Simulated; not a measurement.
# LaRuSi3: the cost of one run

Computed with an electronic-structure code (DFT PBE, scalar-relativistic, plane waves, PAW, unless a step's input says otherwise).

### Step 1. The system as given

The structure is tetragonal, space group I4mm (No. 107). Conventional cell: a = 4.272 Å, b = 4.272 Å, c = 9.992 Å, α = 90.00°, β = 90.00°, γ = 90.00°. La (site symmetry 4mm) has 12 Si at 3.13 to 3.38 Å and 5 Ru at 3.40 to 3.43 Å as nearest neighbours. Around Si (site symmetry 4mm) lie 1 Ru at 2.38 Å and 4 Si at 2.65 Å and 4 La at 3.13 Å. Si (site symmetry 2mm) is surrounded by 2 Ru at 2.38 Å and 2 Si at 2.65 Å and 4 La at 3.20 to 3.38 Å. Around Ru (site symmetry 4mm) lie 5 Si at 2.38 Å.

As a file:

```
CELL_PARAMETERS angstrom
-2.13615 2.13615 4.99603
2.13615 -2.13615 4.99603
2.13615 2.13615 -4.99603
ATOMIC_POSITIONS crystal
La 0.99911 0.99911 0.00000
Si 0.41753 0.41753 0.00000
Si 0.26101 0.76101 0.50000
Si 0.76101 0.26101 0.50000
Ru 0.65534 0.65534 0.00000
```

An earlier run at PBE left this cell at 18.238 Å³/atom and 0.01 GPa (14×14×14 mesh).

### Step 2. Field gradients and densities at the nuclei

input.yaml reads:

```yaml
crystal:
  lattice:
    - [-2.136151928, 2.136151928, 4.9960286402]
    - [2.136151928, -2.136151928, 4.9960286402]
    - [2.136151928, 2.136151928, -4.9960286402]
  atoms:
    - { symbol: La, position: [0.999106932, 0.999106932, 0.0] }
    - { symbol: Si, position: [0.4175339893, 0.4175339893, 0.0] }
    - { symbol: Si, position: [0.2610105933, 0.7610105933, 0.5] }
    - { symbol: Si, position: [0.7610105933, 0.2610105933, 0.5] }
    - { symbol: Ru, position: [0.6553388821, 0.6553388821, 0.0] }
basis:
  ecutwfc: 420
  ecutrho_ratio: 4
kpoints:
  mp_grid: { grid: [14, 14, 14] }
hamiltonian:
  xc: pbe
scf:
  occupations: { method: gaussian, width: 0.05 }
output:
  forces: true
  stress: true
  eigenvalues: true
  efg:
    contact_densities: true
    quadrupole_moments_barn: { Ru: 0.079, La: 0.206 }
```

On the command line:

```bash
> dft run input.yaml --threads 2 --pin off --max-ram 5120MiB --backend cpu --events-out ev --progress --plain --runs-dir out
```

**Question.** How long does this run take on 2 threads of Arm Neoverse V2, shared host, and how much memory does it need?

About 25 s, with a peak of 0.73 GiB.
